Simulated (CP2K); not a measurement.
**CH7GeNS (SMILES C[S][GeH2][NH2]), run twice**

Wanted: energy and gradient of CH7GeNS, AM1.

The results are computed with CP2K 2026.2.

## (1) Starting point

The species is CH7GeNS (11 atoms), meant as a singlet with charge 0. As SMILES, `C[S][GeH2][NH2]`. The shape comes from GFN2-xTB, which is rough for such elements, and wasn't checked as a minimum. This is one conformer, not always the lowest.

Bond lengths: C1–S2 1.826 Å, S2–Ge3 2.232 Å, Ge3–N4 1.812 Å, C1–H5 1.084 Å, C1–H6 1.087 Å, C1–H7 1.087 Å, Ge3–H8 1.498 Å, Ge3–H9 1.508 Å, N4–H10 1.010 Å, N4–H11 1.011 Å. Some angles: C1–S2–Ge3 98.9°, S2–Ge3–N4 114.9°, S2–C1–H5 106.3°, S2–C1–H6 110.0°, S2–C1–H7 110.2°, S2–Ge3–H8 108.2°, S2–Ge3–H9 110.2°, N4–Ge3–H8 106.5°, N4–Ge3–H9 104.7°, Ge3–N4–H10 117.9°.

## (2) The input as first written

Contents of job.inp:

```
&global
    project_name job
    run_type ENERGY_FORCE
    print_level MEDIUM
&end global

&force_eval
    method QUICKSTEP
    &dft
        ! Quickstep
        &qs
            method AM1
            eps_default 1.0E-10
            &se
                &coulomb
                    cutoff [angstrom] 50
                    rc_range [angstrom] 0
                &end coulomb
                &exchange
                    cutoff [angstrom] 50
                    rc_range [angstrom] 0
                &end exchange
            &end se
        &end qs
        &poisson
            periodic NONE
            poisson_solver ANALYTIC
        &end poisson
        &scf
            scf_guess ATOMIC
            eps_scf 1.0E-06
            max_scf 91
            &diagonalization
                algorithm STANDARD
            &end diagonalization
            &mixing
                method DIRECT_P_MIXING
                alpha 0.4
            &end mixing
        &end scf
        &print
            &moments
                periodic F
                reference COM
                max_moment 1
            &end moments
            &mo ON
                energies T
                occupation_numbers T
                ndigits 6
                &each
                    qs_scf 0
                &end each
                add_last NUMERIC
            &end mo
            &hirshfeld OFF
            &end hirshfeld
        &end print
    &end dft
    ! atoms, cell and kinds
    &subsys
        ! box in angstrom
        &cell
            abc 19.9 20.5 18.6
            periodic NONE
        &end cell
        &coord
            C     -2.033515     2.944628     0.472224
            S      1.367689     2.902752    -0.109358
            Ge     2.114396    -1.177507     0.658097
            N      0.674576    -3.350749    -1.560970
            H     -2.623374     4.899361     0.301846
            H     -2.432304     2.256862     2.365843
            H     -3.006252     1.803007    -0.931862
            H      4.908280    -1.606815     0.507524
            H      1.038764    -1.915105     3.191369
            H     -1.221708    -3.557315    -1.507831
            H      1.213450    -3.199117    -3.386918
        &end coord
        &topology
            &center_coordinates
            &end center_coordinates
        &end topology
    &end subsys
    ! extra output
    &print
        &forces ON
        &end forces
    &end print
&end force_eval
```

The run is started by

```bash
$ OMP_NUM_THREADS=1 cp2k.psmp job.inp > job.out
```

What it wrote:

```text
CP2K| version string:                                       CP2K version 2026.2
 CP2K| Input file name                                                   job.inp

[... 180 lines left out ...]
  Step     Update method      Time    Convergence         Total energy    Change
[... 60 lines left out ...]
  Total energy [eV]:                                         -662.24270785363092

  Atomic reference energy [eV]:                               708.32579255295093
  Heat of formation [kcal/mol]:                              1062.70126314774575

 *******************************************************************************
 *   ___                                                                       *
 *  /   \                                                                      *
 * [ABORT]                                                                     *
 *  \___/     SCF run NOT converged. To continue the calculation regardless,   *
 *    |             please set the keyword IGNORE_CONVERGENCE_FAILURE.         *
 *  O/|                                                                        *
 * /| |                                                                        *
 * / \                                                            qs_scf.F:702 *
 *******************************************************************************

 ===== Routine Calling Stack =====

            4 scf_env_do_scf
            3 qs_energies
            2 qs_forces
            1 CP2K

Program received signal SIGABRT: Process abort signal.
```

Wall time 0.5 s (1 thread of Arm Neoverse N1, shared host); peak memory 0.14 GiB.

## (3) What went wrong

The iterations ended before the threshold was met.

The log says `\___/     SCF run NOT converged. To continue the calculation regardless,`. The fault: numbers in bohr are read as ångström, which stretches the molecule by 1.89. As the program read them, the closest atoms are 1.91 Å apart, against 1.01 Å in the sound input.

## (4) Second attempt

Contents of mol.inp:

```
&GLOBAL
 PROJECT_NAME mol
 RUN_TYPE ENERGY_FORCE
 PRINT_LEVEL MEDIUM
&END

&FORCE_EVAL
 METHOD Quickstep
 &DFT
  CHARGE 0
  MULTIPLICITY 1
  &QS
   METHOD AM1
   EPS_DEFAULT 1.0E-10
   &SE
    &COULOMB
     CUTOFF [angstrom] 50
     RC_RANGE [angstrom] 0
    &END
    &EXCHANGE
     CUTOFF [angstrom] 50
     RC_RANGE [angstrom] 0
    &END
   &END
  &END
  &POISSON
   PERIODIC NONE
   POISSON_SOLVER ANALYTIC
  &END
  ! self-consistent field
  &SCF
   SCF_GUESS ATOMIC
   EPS_SCF 1.0E-06
   MAX_SCF 150
   &DIAGONALIZATION
    ALGORITHM STANDARD
   &END
   &MIXING
    METHOD DIRECT_P_MIXING
    ALPHA 0.4
   &END
  &END
  ! extra output
  &PRINT
   &MOMENTS
    PERIODIC F
    REFERENCE COM
    MAX_MOMENT 1
   &END
   &MO ON
    ENERGIES T
    OCCUPATION_NUMBERS T
    NDIGITS 6
    &EACH
     QS_SCF 0
    &END
    ADD_LAST NUMERIC
   &END
   &HIRSHFELD OFF
   &END
  &END
 &END
 ! structure
 &SUBSYS
  ! box in angstrom
  &CELL
   ABC [angstrom] 16.2 16.5 15.5
   PERIODIC NONE
  &END
  &COORD
   C     -1.076090     1.558230     0.249890
   S      0.723750     1.536070    -0.057870
   Ge     1.118890    -0.623110     0.348250
   N      0.356970    -1.773140    -0.826030
   H     -1.388230     2.592630     0.159730
   H     -1.287120     1.194280     1.251950
   H     -1.590840     0.954110    -0.493120
   H      2.597350    -0.850290     0.268570
   H      0.549690    -1.013430     1.688800
   H     -0.646500    -1.882450    -0.797910
   H      0.642130    -1.692900    -1.792280
  &END
  &TOPOLOGY
   &CENTER_COORDINATES
   &END
  &END
 &END
 &PRINT
  &FORCES ON
  &END
 &END
&END
```

The run is started by

```bash
$ OMP_NUM_THREADS=1 cp2k.psmp -i mol.inp -o mol.out
```

What it wrote:

```text
CP2K| version string:                                       CP2K version 2026.2
[...]
 GLOBAL| Method name                                                        CP2K
[...]
 GLOBAL| Run type                                                   ENERGY_FORCE
[...]
                             - Atoms:                                         11
[...]
                             - Spherical basis functions:                     23
[...]
 Number of electrons:                                                         26
[...]
     1 P_Mix/Diag. 0.40E+00    0.0     0.85611698       -20.3540713822 -2.04E+01
[...]
    19 DIIS/Diag.  0.38E-06    0.0     0.00000069       -26.0192448251 -5.74E-12
  *** SCF run converged in    19 steps ***
  Core-core repulsion energy [eV]:                           1519.84545780206554
  Core Hamiltonian energy [eV]:                             -1115.86745781619857
  Two-electron integral energy [eV]:                        -2223.99531715693684
  Electronic energy [eV]:                                   -2227.86511639466698
  Total energy [eV]:                                         -708.01965859260144
  Atomic reference energy [eV]:                               708.32579255295093
  Heat of formation [kcal/mol]:                                 7.05961739494038
[...]
 SE_DIPOLE| Moment [Debye]          1.88926137       1.23780224      -0.10951629
 SE_DIPOLE| Derivative [a.u.]       0.00000000       0.00000000       0.00000000
 ENERGY| Total FORCE_EVAL ( QS ) energy [hartree]            -26.019244825067538
 FORCES| Atomic forces [hartree/bohr]
 FORCES|   Atom     x               y               z               |f|
 FORCES|      1  3.25687847E-02 -2.53917962E-03 -5.53785679E-03   3.31336841E-02
 FORCES|      2 -2.68964173E-02  2.28651987E-02 -2.12413592E-03   3.53658950E-02
 FORCES|      3  3.17576649E-03 -2.13673774E-02  6.44935781E-03   2.25442792E-02
 FORCES|      4 -2.36241591E-02 -1.69995579E-03 -3.32884034E-02   4.08547249E-02
 FORCES|      5 -3.70089685E-03  1.96936957E-02 -2.05745704E-03   2.01437687E-02
 FORCES|      6 -2.47006175E-03 -5.78707793E-03  1.57638568E-02   1.69732336E-02
 FORCES|      7 -6.79615220E-03 -9.68028510E-03 -1.16940208E-02   1.66326705E-02
 FORCES|      8  1.45908469E-02  3.62410005E-04 -2.57668893E-03   1.48210485E-02
 FORCES|      9 -5.73825659E-03 -8.80540194E-04  1.06302509E-02   1.21121911E-02
 FORCES|     10  1.93830277E-02  1.58409485E-03  4.76331000E-03   2.00224934E-02
 FORCES|     11 -4.92481984E-04 -2.55098317E-03  1.96717874E-02   1.98426125E-02
 FORCES| Sum    -4.44089210E-16  1.04083409E-17 -7.63278329E-17
 FORCES| Total atomic force                                       4.50721087E-16
[...]
```

It took 0.46 s on 1 thread of Arm Neoverse N1, shared host; peak memory 0.13 GiB.

## (5) Summary of results

At AM1:

| quantity | value |
| --- | --- |
| total energy | -26.01924 Eh |
| dipole moment | 2.26 D |
| HOMO energy | -9.17 eV |
| heat of formation at this unrelaxed shape | 7.1 kcal/mol |
| largest force on an atom | 2.101 eV/Å |

What this shows: The largest force is 2.10 eV/Å: the shape isn't a stationary point for this species at this level.
